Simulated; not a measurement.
# KSr3Mg: a trial structure relaxed, part 2 of 3

The task: take a trial cell of KSr3Mg to zero force and stress.

DFT PBE, scalar-relativistic, plane waves, PAW. The steps go on from the part before.

**3. Coarse relaxation**

The input, input.yaml:

```yaml
crystal:
  lattice:
    - [5.60480888, 0.0, 0.0]
    - [0.0, 5.60480888, 0.0]
    - [0.0, 0.0, 5.60480888]
  atoms:
    - { symbol: K, position: [0.0, 0.0, 0.0] }
    - { symbol: Sr, position: [0.0, 0.5, 0.5] }
    - { symbol: Sr, position: [0.5, 0.0, 0.5] }
    - { symbol: Sr, position: [0.5, 0.5, 0.0] }
    - { symbol: Mg, position: [0.5, 0.5, 0.5] }
basis:
  ecutwfc: 420
kpoints:
  mp_grid: { grid: [4, 4, 4] }
hamiltonian:
  xc: pbe
scf:
  occupations: { method: gaussian, width: 0.1 }
  lower_state_search: "off"
output:
  forces: true
  stress: true
  eigenvalues: true
relax:
  adjacent_minimum: "off"
  f_tol: 0.04
  max_steps: 70
  cell: { stress_tol: 0.4 }
```

Run with:

```console
> dft run input.yaml --threads 1 --pin off --max-ram 2560MiB --backend cpu --events-out ev --progress --plain --runs-dir out
```

Output:

```text
Warning: RAYON_NUM_THREADS=1 ignored (pool sized by the plan → 1); use --threads N
Engine: dft, aarch64-unknown-linux-gnu
Pseudopotentials: kind: paw
Pseudopotential: K, paw, valence charge 9, recommended cutoff 420 eV (normal), K.paw
Pseudopotential: Sr, paw, valence charge 10, recommended cutoff 420 eV (normal), Sr.paw
Pseudopotential: Mg, paw, valence charge 10, recommended cutoff 420 eV (normal), Mg.paw
Functional definition: PBE
  parameter kappa = 0.804
  parameter beta = 0.06672455060314922
  exchange = pbe_x(kappa = kappa, mu = beta*pi^2/3)
  correlation = pbe_c(beta = beta)
Crystal: 5 atoms, lattice volume = 176.069 Å³
Basis set: ecut = 420 eV, 3407 PW (Γ), exchange–correlation on 80×80×80 points (8 copies of the dense FFT grid, shifted against one another)
Bands: 30, of which v1, the nominal top of the filled ones, is band 25 counted from 1 (24 counted from 0)
Symmetry: 48 space group operations
Space group: Pm-3m (ITA 221), of the structure as read, at distance tolerance 5.6e-5 Å
k-points: 10 of 64
Non-local potential: K, projectors of the file, l = 0: 3, l = 1: 2, l = 2: 2
Non-local potential: Sr, projectors of the file, l = 0: 3, l = 1: 2, l = 2: 2
Non-local potential: Mg, projectors of the file, l = 0: 3, l = 1: 2, l = 2: 1
PAW form: soft (Blöchl's): semilocal exchange-correlation on the pseudo side does not see the compensation charge
PAW one-centre angular grid: K, 110 points (default); XC on 64 Gauss nodes
PAW one-centre angular grid: Sr, 110 points (default); XC on 64 Gauss nodes
PAW one-centre angular grid: Mg, 110 points (default); XC on 64 Gauss nodes
Initial density: superposition of atomic densities (neutral atoms: chi_scale 0, normalization atom), corrected by the library's trained network
Initial wavefunctions: pseudopotential atomic-orbital guess
Functional: x = pbe(κ = 0.804, μ = 0.2195149727645171), c = pbe(β = 0.06672455060314922)
SCF iter   1: F=—  HF=-14090.130031 eV  |F-HF|=—  |Δ(HF+E_count)|=         —  Δρ=2.49e-3  dr2=2.90e-2  ethr=1.77e-3  ⟨swp⟩=9.9  Hψ=1652  notcnv=0
preconditioner: auto → Kerker (q_TF=auto, 2.205 Å⁻¹)  [metal: Δε(μ)=0.041 eV  Ē_g=2.306 eV  σ=0.100 eV  W_gap=0.23  n_scr=26 (ndim 8)  ℏωp=8.4 eV  f_vac=0.000  D(μ)=6.59/eV (n_scr^D=56)]
SCF iter   2: F=—  HF=-14090.127959 eV  |F-HF|=—  |Δ(HF+E_count)|=   2.07e-3  Δρ=1.65e-3  dr2=1.36e-2  ethr=5.93e-5  ⟨swp⟩=1.8  Hψ=495  notcnv=0
SCF iter   3: F=—  HF=-14090.126913 eV  |F-HF|=—  |Δ(HF+E_count)|=   1.05e-3  Δρ=4.77e-4  dr2=6.56e-4  ethr=2.77e-5  ⟨swp⟩=2.0  Hψ=380  notcnv=0
SCF iter   4: F=—  HF=-14090.126714 eV  |F-HF|=—  |Δ(HF+E_count)|=   1.99e-4  Δρ=2.18e-4  dr2=2.11e-4  ethr=1.34e-6  ⟨swp⟩=2.0  Hψ=542  notcnv=0
SCF iter   5: F=—  HF=-14090.126644 eV  |F-HF|=—  |Δ(HF+E_count)|=   7.06e-5  Δρ=9.79e-5  dr2=2.14e-5  ethr=4.31e-7  ⟨swp⟩=2.0  Hψ=346  notcnv=0
SCF iter   6: F=—  HF=-14090.126621 eV  |F-HF|=—  |Δ(HF+E_count)|=   2.30e-5  Δρ=4.24e-5  dr2=2.52e-6  ethr=4.37e-8  ⟨swp⟩=2.0  Hψ=374  notcnv=0
SCF iter   7: F=—  HF=-14090.126620 eV  |F-HF|=—  |Δ(HF+E_count)|=   3.15e-7  Δρ=6.41e-6  dr2=1.23e-7  ethr=5.15e-9  ⟨swp⟩=2.3  Hψ=541  notcnv=0
SCF iter   8: F=-14090.126620 eV  HF=-14090.126620 eV  |F-HF|=2.28e-9  |Δ(HF+E_count)|=   5.06e-9  Δρ=2.96e-6  dr2=9.14e-9  ethr=2.04e-10  ⟨swp⟩=8.0  Hψ=1447  notcnv=0
SCF 1 converged in 8 iterations: F = -14090.126620 eV  dr2 = 9.14e-9
relax step   1: F+E_penalty+E_count = -14090.12662041 eV  Δ(F+E_penalty+E_count) = +0.000e0 eV  max|allowed force component| = 7.684e-29 eV/Å  Δτ_max = 0.0000 Å  P = +12.583 GPa  Ω = 176.069 Å³  (8 SCF iters, dr2 threshold 1.00e-7 eV, accepted)
Crystal: 5 atoms, lattice volume = 203.095 Å³
Basis set: ecut = 420 eV, 3911 PW (Γ), exchange–correlation on 80×80×80 points (8 copies of the dense FFT grid, shifted against one another)
Initial density: handed on by an earlier stage of this run
Initial wavefunctions: those handed on with the density
iter 1 solved again at ethr=1.98e-4 eV; its pass at ethr=3.10e-3 eV (dr2=9.69e-2 eV) is discarded
SCF iter   1: F=—  HF=-14091.779065 eV  |F-HF|=—  |Δ(HF+E_count)|=         —  Δρ=3.37e-3  dr2=9.67e-2  ethr=1.98e-4  ⟨swp⟩=1.1  Hψ=1790  notcnv=0
preconditioner: auto → Kerker (q_TF=auto, 2.153 Å⁻¹)  [metal: Δε(μ)=0.046 eV  Ē_g=2.280 eV  σ=0.100 eV  W_gap=0.25  n_scr=32 (ndim 8)  ℏωp=7.8 eV  f_vac=0.000  D(μ)=6.82/eV (n_scr^D=56)]
SCF iter   2: F=—  HF=-14091.765601 eV  |F-HF|=—  |Δ(HF+E_count)|=   1.35e-2  Δρ=2.02e-3  dr2=3.94e-2  ethr=1.97e-4  ⟨swp⟩=1.0  Hψ=300  notcnv=0
SCF iter   3: F=—  HF=-14091.756840 eV  |F-HF|=—  |Δ(HF+E_count)|=   8.76e-3  Δρ=5.24e-4  dr2=1.90e-3  ethr=8.04e-5  ⟨swp⟩=2.0  Hψ=332  notcnv=0
SCF iter   4: F=—  HF=-14091.756237 eV  |F-HF|=—  |Δ(HF+E_count)|=   6.04e-4  Δρ=1.72e-4  dr2=2.29e-4  ethr=3.88e-6  ⟨swp⟩=2.0  Hψ=395  notcnv=0
SCF iter   5: F=—  HF=-14091.756154 eV  |F-HF|=—  |Δ(HF+E_count)|=   8.24e-5  Δρ=4.98e-5  dr2=7.34e-6  ethr=4.67e-7  ⟨swp⟩=2.0  Hψ=413  notcnv=0
SCF iter   6: F=—  HF=-14091.756154 eV  |F-HF|=—  |Δ(HF+E_count)|=   4.60e-7  Δρ=2.12e-5  dr2=1.27e-6  ethr=1.50e-8  ⟨swp⟩=2.1  Hψ=551  notcnv=0
SCF iter   7: F=-14091.756154 eV  HF=-14091.756154 eV  |F-HF|=1.08e-8  |Δ(HF+E_count)|=   3.16e-7  Δρ=6.53e-6  dr2=1.18e-7  ethr=1.02e-9  ⟨swp⟩=7.6  Hψ=1393  notcnv=0
SCF 2 converged in 7 iterations: F = -14091.756154 eV  dr2 = 1.18e-7
relax step   2: F+E_penalty+E_count = -14091.75615362 eV  Δ(F+E_penalty+E_count) = -1.630e0 eV  max|allowed force component| = 5.669e-29 eV/Å  Δτ_max = 0.0000 Å  P = +7.171 GPa  Ω = 203.095 Å³  energy of the carried Pulay correction = -5.229e-4 eV  (7 SCF iters, dr2 threshold 5.00e-7 eV, accepted)
Crystal: 5 atoms, lattice volume = 232.753 Å³
Basis set: ecut = 420 eV, 4553 PW (Γ), exchange–correlation on 80×80×80 points (8 copies of the dense FFT grid, shifted against one another)
iter 1 solved again at ethr=1.32e-4 eV; its pass at ethr=3.10e-3 eV (dr2=6.49e-2 eV) is discarded
SCF iter   1: F=—  HF=-14092.734705 eV  |F-HF|=—  |Δ(HF+E_count)|=         —  Δρ=2.44e-3  dr2=6.39e-2  ethr=1.32e-4  ⟨swp⟩=1.8  Hψ=1687  notcnv=0
preconditioner: auto → Kerker (q_TF=auto, 2.104 Å⁻¹)  [metal: Δε(μ)=0.074 eV  Ē_g=2.267 eV  σ=0.100 eV  W_gap=0.35  n_scr=32 (ndim 8)  ℏωp=7.3 eV  f_vac=0.000  D(μ)=7.83/eV (n_scr^D=56)]
SCF iter   2: F=—  HF=-14092.726423 eV  |F-HF|=—  |Δ(HF+E_count)|=   8.28e-3  Δρ=1.51e-3  dr2=2.73e-2  ethr=1.30e-4  ⟨swp⟩=1.0  Hψ=300  notcnv=0
SCF iter   3: F=—  HF=-14092.720470 eV  |F-HF|=—  |Δ(HF+E_count)|=   5.95e-3  Δρ=3.47e-4  dr2=1.17e-3  ethr=5.57e-5  ⟨swp⟩=2.0  Hψ=330  notcnv=0
SCF iter   4: F=—  HF=-14092.720045 eV  |F-HF|=—  |Δ(HF+E_count)|=   4.25e-4  Δρ=1.56e-4  dr2=1.25e-4  ethr=2.40e-6  ⟨swp⟩=2.4  Hψ=537  notcnv=0
SCF iter   5: F=—  HF=-14092.720206 eV  |F-HF|=—  |Δ(HF+E_count)|=   1.61e-4  Δρ=6.16e-5  dr2=1.15e-5  ethr=2.55e-7  ⟨swp⟩=2.0  Hψ=551  notcnv=0
SCF iter   6: F=—  HF=-14092.720200 eV  |F-HF|=—  |Δ(HF+E_count)|=   5.40e-6  Δρ=1.87e-5  dr2=1.88e-6  ethr=2.34e-8  ⟨swp⟩=2.0  Hψ=543  notcnv=0
SCF iter   7: F=-14092.720200 eV  HF=-14092.720200 eV  |F-HF|=8.07e-9  |Δ(HF+E_count)|=   4.08e-8  Δρ=6.29e-6  dr2=1.81e-7  ethr=1.02e-9  ⟨swp⟩=8.4  Hψ=1399  notcnv=0
SCF 3 converged in 7 iterations: F = -14092.720200 eV  dr2 = 1.81e-7
relax step   3: F+E_penalty+E_count = -14092.72020032 eV  Δ(F+E_penalty+E_count) = -9.640e-1 eV  max|allowed force component| = 4.323e-29 eV/Å  Δτ_max = 0.0000 Å  P = +3.558 GPa  Ω = 232.753 Å³  energy of the carried Pulay correction = -1.018e-3 eV  (7 SCF iters, dr2 threshold 5.00e-7 eV, accepted)
Crystal: 5 atoms, lattice volume = 265.079 Å³
Basis set: ecut = 420 eV, 5185 PW (Γ), exchange–correlation on 80×80×80 points (8 copies of the dense FFT grid, shifted against one another)
iter 1 solved again at ethr=1.08e-4 eV; its pass at ethr=3.10e-3 eV (dr2=5.30e-2 eV) is discarded
SCF iter   1: F=—  HF=-14093.189885 eV  |F-HF|=—  |Δ(HF+E_count)|=         —  Δρ=1.98e-3  dr2=5.16e-2  ethr=1.08e-4  ⟨swp⟩=1.9  Hψ=1646  notcnv=0
preconditioner: auto → Kerker (q_TF=auto, 2.059 Å⁻¹)  [metal: Δε(μ)=0.065 eV  Ē_g=2.172 eV  σ=0.100 eV  W_gap=0.35  n_scr=32 (ndim 8)  ℏωp=6.8 eV  f_vac=0.000  D(μ)=9.00/eV (n_scr^D=80)]
SCF iter   2: F=—  HF=-14093.183753 eV  |F-HF|=—  |Δ(HF+E_count)|=   6.13e-3  Δρ=1.26e-3  dr2=2.29e-2  ethr=1.05e-4  ⟨swp⟩=1.0  Hψ=300  notcnv=0
SCF iter   3: F=—  HF=-14093.179078 eV  |F-HF|=—  |Δ(HF+E_count)|=   4.68e-3  Δρ=3.18e-4  dr2=7.81e-4  ethr=4.68e-5  ⟨swp⟩=2.0  Hψ=333  notcnv=0
SCF iter   4: F=—  HF=-14093.178850 eV  |F-HF|=—  |Δ(HF+E_count)|=   2.28e-4  Δρ=2.06e-4  dr2=1.85e-4  ethr=1.59e-6  ⟨swp⟩=2.0  Hψ=552  notcnv=0
SCF iter   5: F=—  HF=-14093.179054 eV  |F-HF|=—  |Δ(HF+E_count)|=   2.04e-4  Δρ=8.36e-5  dr2=2.94e-5  ethr=3.77e-7  ⟨swp⟩=2.0  Hψ=546  notcnv=0
SCF iter   6: F=—  HF=-14093.179043 eV  |F-HF|=—  |Δ(HF+E_count)|=   1.10e-5  Δρ=2.28e-5  dr2=2.49e-6  ethr=6.01e-8  ⟨swp⟩=2.0  Hψ=550  notcnv=0
SCF iter   7: F=-14093.179043 eV  HF=-14093.179043 eV  |F-HF|=2.81e-8  |Δ(HF+E_count)|=   2.29e-7  Δρ=6.25e-6  dr2=2.13e-7  ethr=1.02e-9  ⟨swp⟩=8.5  Hψ=1553  notcnv=0
SCF 4 converged in 7 iterations: F = -14093.179043 eV  dr2 = 2.13e-7
relax step   4: F+E_penalty+E_count = -14093.17904279 eV  Δ(F+E_penalty+E_count) = -4.588e-1 eV  max|allowed force component| = 9.819e-29 eV/Å  Δτ_max = 0.0000 Å  P = +1.190 GPa  Ω = 265.079 Å³  energy of the carried Pulay correction = -1.483e-3 eV  (7 SCF iters, dr2 threshold 5.00e-7 eV, accepted)
Crystal: 5 atoms, lattice volume = 284.921 Å³
Basis set: ecut = 420 eV, 5497 PW (Γ), exchange–correlation on 80×80×80 points (8 copies of the dense FFT grid, shifted against one another)
iter 1 solved again at ethr=2.81e-5 eV; its pass at ethr=3.10e-3 eV (dr2=1.38e-2 eV) is discarded
SCF iter   1: F=—  HF=-14093.264415 eV  |F-HF|=—  |Δ(HF+E_count)|=         —  Δρ=9.93e-4  dr2=1.33e-2  ethr=2.81e-5  ⟨swp⟩=2.3  Hψ=1797  notcnv=0
preconditioner: auto → Kerker (q_TF=auto, 2.035 Å⁻¹)  [metal: Δε(μ)=0.033 eV  Ē_g=2.169 eV  σ=0.100 eV  W_gap=0.18  n_scr=32 (ndim 8)  ℏωp=6.6 eV  f_vac=0.000  D(μ)=9.36/eV (n_scr^D=80)]
SCF iter   2: F=—  HF=-14093.262903 eV  |F-HF|=—  |Δ(HF+E_count)|=   1.51e-3  Δρ=6.36e-4  dr2=6.04e-3  ethr=2.72e-5  ⟨swp⟩=1.0  Hψ=300  notcnv=0
SCF iter   3: F=—  HF=-14093.261723 eV  |F-HF|=—  |Δ(HF+E_count)|=   1.18e-3  Δρ=2.49e-4  dr2=2.05e-4  ethr=1.23e-5  ⟨swp⟩=2.1  Hψ=414  notcnv=0
SCF iter   4: F=—  HF=-14093.261827 eV  |F-HF|=—  |Δ(HF+E_count)|=   1.04e-4  Δρ=8.31e-5  dr2=8.33e-5  ethr=4.18e-7  ⟨swp⟩=2.0  Hψ=551  notcnv=0
SCF iter   5: F=—  HF=-14093.261802 eV  |F-HF|=—  |Δ(HF+E_count)|=   2.54e-5  Δρ=6.06e-5  dr2=1.18e-5  ethr=1.70e-7  ⟨swp⟩=2.2  Hψ=548  notcnv=0
SCF iter   6: F=—  HF=-14093.261795 eV  |F-HF|=—  |Δ(HF+E_count)|=   6.70e-6  Δρ=9.85e-6  dr2=7.12e-7  ethr=2.40e-8  ⟨swp⟩=2.0  Hψ=550  notcnv=0
SCF iter   7: F=-14093.261795 eV  HF=-14093.261795 eV  |F-HF|=4.94e-8  |Δ(HF+E_count)|=   1.47e-9  Δρ=5.36e-6  dr2=9.72e-8  ethr=1.02e-9  ⟨swp⟩=7.7  Hψ=1395  notcnv=0
SCF 5 converged in 7 iterations: F = -14093.261795 eV  dr2 = 9.72e-8
relax step   5: F+E_penalty+E_count = -14093.26179499 eV  Δ(F+E_penalty+E_count) = -8.275e-2 eV  max|allowed force component| = 1.328e-29 eV/Å  Δτ_max = 0.0000 Å  P = +0.192 GPa  Ω = 284.921 Å³  energy of the carried Pulay correction = -1.738e-3 eV  (7 SCF iters, dr2 threshold 5.00e-7 eV, accepted)
Basis set: ecut = 420 eV, 5497 PW (Γ), exchange–correlation on 90×90×90 points (8 copies of the dense FFT grid, shifted against one another)
Initial wavefunctions: pseudopotential atomic-orbital guess (no wavefunctions were taken with the density)
iter 1 solved again at ethr=9.40e-7 eV; its pass at ethr=3.10e-3 eV (dr2=4.60e-4 eV) is discarded
SCF iter   1: F=—  HF=-14093.290828 eV  |F-HF|=—  |Δ(HF+E_count)|=         —  Δρ=4.80e-4  dr2=1.18e-4  ethr=9.40e-7  ⟨swp⟩=4.1  Hψ=2617  notcnv=0
preconditioner: auto → Kerker (q_TF=auto, 2.035 Å⁻¹)  [metal: Δε(μ)=0.044 eV  Ē_g=2.172 eV  σ=0.100 eV  W_gap=0.24  n_scr=32 (ndim 8)  ℏωp=6.6 eV  f_vac=0.000  D(μ)=9.06/eV (n_scr^D=80)]
SCF iter   2: F=—  HF=-14093.291042 eV  |F-HF|=—  |Δ(HF+E_count)|=   2.13e-4  Δρ=2.24e-4  dr2=2.30e-5  ethr=2.40e-7  ⟨swp⟩=2.0  Hψ=500  notcnv=0
SCF iter   3: F=—  HF=-14093.291079 eV  |F-HF|=—  |Δ(HF+E_count)|=   3.70e-5  Δρ=4.56e-5  dr2=1.35e-6  ethr=4.70e-8  ⟨swp⟩=2.1  Hψ=529  notcnv=0
SCF iter   4: F=—  HF=-14093.290990 eV  |F-HF|=—  |Δ(HF+E_count)|=   8.85e-5  Δρ=3.40e-6  dr2=3.44e-8  ethr=2.76e-9  ⟨swp⟩=2.0  Hψ=477  notcnv=0
SCF iter   5: F=—  HF=-14093.290990 eV  |F-HF|=—  |Δ(HF+E_count)|=   1.20e-8  Δρ=1.08e-6  dr2=8.34e-9  ethr=6.53e-12  ⟨swp⟩=7.4  Hψ=1543  notcnv=0
SCF iter   6: F=-14093.290990 eV  HF=-14093.290990 eV  |F-HF|=7.93e-10  |Δ(HF+E_count)|=  5.57e-10  Δρ=3.95e-7  dr2=1.36e-9  ethr=6.53e-12  ⟨swp⟩=5.0  Hψ=978  notcnv=0
SCF 6 converged in 6 iterations: F = -14093.290990 eV  dr2 = 1.36e-9
relax step   6: F+E_penalty+E_count = -14093.29099035 eV  Δ(F+E_penalty+E_count) = -2.920e-2 eV  max|allowed force component| = 2.672e-29 eV/Å  Δτ_max = 0.0000 Å  P = +0.367 GPa  Ω = 284.921 Å³  stress off target by 3.67e-1 GPa  SCF on the basis re-selected at this cell (its energy is not comparable with the rows above)  (6 SCF iters)
basis re-selected at this cell: Δ(F+E_penalty+E_count) = -2.920e-2 eV, ΔP = +0.174 GPa vs the last step (what re-selecting the basis moved, of the pressure what is left beyond the Pulay correction that the steps carried, after the strain that the cell walked since its last selection, with what the two solves' SCF thresholds leave and, on support functions, any second-order correction that the steps lacked; it is no measure of the basis error at this ecutwfc). The dense FFT grid was sized anew with the basis: this SCF ran on 45×45×45 points, the steps before it on 40×40×40, so part of this shift can come from that change (see relax.cell in the input reference). This SCF's stress stands 3.67e-1 GPa from its target on what of the cell is left free (relax.cell.stress_tol is 4.00e-1 GPa) and its largest allowed force component is 2.67e-29 eV/Å (relax.f_tol is 4.00e-2 eV/Å): within both
SCF converged after 6 iterations
Free energy (F): -14093.290990 eV
Harris-Foulkes:  -14093.290990 eV  (|F-HF|=7.93e-10)
Internal energy: -14093.245706 eV  (E = F + TS)
E sigma→0 (E₀):  -14093.268348 eV
Entropy (-TS):   -0.045285 eV (-9.057 meV/atom)
Fermi energy:    3.651448 eV
--- Per-component energies (eV) ---
  E_band       = -955.312591
  E_kinetic    = 1051.435950
  E_local      = -5306.641701  (includes V_loc(G=0)·N_el)
  E_nonlocal   = 717.177934
  E_hartree    = 1719.096024
  E_xc         = -675.306692
  E_vxc        = -676.724084  (∫ρ·V_xc dr)
  E_paw        = -9158.242022  (= ΣΔE_a)
  E_vpaw       = -178.751870  (= ΣTr[D̂ρ^β])
  E_aug_tail   = -0.000011  (compensation charges beyond the density's cutoff)
  E_ewald      = -2440.765188
  E_smearing   = -0.045285  (= −TS)
  E_closure    = 0.000000  (closes the sum)
  Σ components = -14093.290990   (vs F -14093.290990, Δ=0.00e0)
--- Forces (eV/Å), atoms counted from 1 ---
  atom   1  K     -0.00000000    -0.00000000     0.00000000
  atom   2  Sr     0.00000000     0.00000000    -0.00000000
  atom   3  Sr    -0.00000000    -0.00000000     0.00000000
  atom   4  Sr    -0.00000000    -0.00000000     0.00000000
  atom   5  Mg     0.00000000     0.00000000    -0.00000000
  max |Σ_I F_I| component: 3.47e-29 eV/Å
--- Stress (GPa, compression-positive) ---
        0.366578       0.000000       0.000000
        0.000000       0.366578      -0.000000
        0.000000      -0.000000       0.366578
  P = ⅓ Tr σ = 0.3666 GPa (3.666 kbar)
--- Band table (eV; the first three rows and the last of 10) ---
  k-point 0: bands = ["-72.2057", "-38.9625", "-38.9625", "-38.9625", "-33.1670", "-33.1629", "-33.1629", "-28.0284", "-15.1833", "-15.1833", "-15.1833", "-15.1664", "-15.1664", "-15.1664", "-15.0890", "-15.0890", "-15.0890", "-11.5178", "-11.5178", "-11.5178", "-0.3716", "2.3262", "3.5673", "3.5673", "3.8083", "3.8083", "3.8083", "4.2272", "4.2272", "4.2272"]
  k-point 1: bands = ["-72.2057", "-38.9625", "-38.9625", "-38.9625", "-33.1665", "-33.1634", "-33.1629", "-28.0284", "-15.1800", "-15.1800", "-15.1793", "-15.1677", "-15.1677", "-15.1667", "-15.0943", "-15.0910", "-15.0910", "-11.5184", "-11.5178", "-11.5178", "-0.1641", "2.1284", "2.9994", "3.7407", "3.7407", "3.8355", "4.2447", "4.2447", "4.3411", "4.4148"]
  k-point 2: bands = ["-72.2057", "-38.9625", "-38.9625", "-38.9625", "-33.1657", "-33.1642", "-33.1629", "-28.0284", "-15.1752", "-15.1752", "-15.1748", "-15.1704", "-15.1704", "-15.1669", "-15.1002", "-15.0931", "-15.0931", "-11.5189", "-11.5179", "-11.5179", "0.1397", "1.6007", "3.2014", "3.6832", "3.6832", "4.2523", "4.2523", "4.3128", "4.3323", "4.4981"]
  k-point 9: bands = ["-72.2057", "-38.9625", "-38.9625", "-38.9625", "-33.1642", "-33.1642", "-33.1642", "-28.0284", "-15.1930", "-15.1930", "-15.1930", "-15.1528", "-15.1486", "-15.1486", "-15.1486", "-15.0735", "-15.0735", "-11.5183", "-11.5183", "-11.5183", "1.2697", "2.1545", "2.1545", "2.1545", "3.3801", "3.7296", "3.7296", "3.7296", "5.3358", "5.3358"]
--- Relaxed structure (5 steps of the walk, 5 accepted, 1 SCFs on fresh bases) ---
  F+E_penalty+E_count = -14093.29099035 eV   max|allowed force component| = 2.672e-29 eV/Å   (the final SCF, on the basis selected at the relaxed cell)
  cell:  # Å, volume = 284.9207 Å³
    - [6.580234179676675, -1.3511602266091703e-33, 3.59506922952284e-33]
    - [8.31560377029697e-34, 6.580234179676675, 2.5679065925163143e-34]
    - [3.59506922952284e-33, 2.5679065925163143e-34, 6.580234179676675]
  atoms:
    - { symbol: K, position: [-2.2263776276909588e-35, 4.5816131244982045e-36, 1.7181049216192436e-36] }
    - { symbol: Sr, position: [9.59275247953852e-36, 0.5, 0.5] }
    - { symbol: Sr, position: [0.5, 1.0022278708630416e-36, 0.5] }
    - { symbol: Sr, position: [0.5, 0.5, -4.295262304373447e-37] }
    - { symbol: Mg, position: [0.5, 0.5, 0.5] }
```

Wall time 25 s (1 thread of Arm Neoverse V1, shared host); peak memory 0.45 GiB.

Step by step:

| step | energy from step 1 (eV/cell) | largest force component (eV/Å) | pressure (GPa) | volume (Å³) |
| --- | --- | --- | --- | --- |
| 1 | 0.0000 | 0.0000 | 12.58 | 176.07 |
| 2 | -1.6295 | 0.0000 | 7.17 | 203.09 |
| 3 | -2.5936 | 0.0000 | 3.56 | 232.75 |
| 4 | -3.0524 | 0.0000 | 1.19 | 265.08 |
| 5 | -3.1352 | 0.0000 | 0.19 | 284.92 |
| 6 | -3.1644 | 0.0000 | 0.37 | 284.92 |

Step 1 is the start. Step 6 repeats the geometry before it on a plane-wave basis chosen anew for that cell, so its energy need not be comparable with the rows above.

|  | before | after | change |
| --- | --- | --- | --- |
| a (Å) | 5.605 | 6.580 | +17.4 % |
| b (Å) | 5.605 | 6.580 | +17.4 % |
| c (Å) | 5.605 | 6.580 | +17.4 % |
| volume (Å³/atom) | 35.21 | 56.98 | +61.8 % |
| shortest distance (Å) | 2.802 | 3.290 | +17.4 % |
| space group (0.01 Å) | Pm-3m | Pm-3m | same |

Forces and stress were held to the start's 48 operations: a distortion of lower symmetry was not tested.

(Continued in part 3 of 3.)
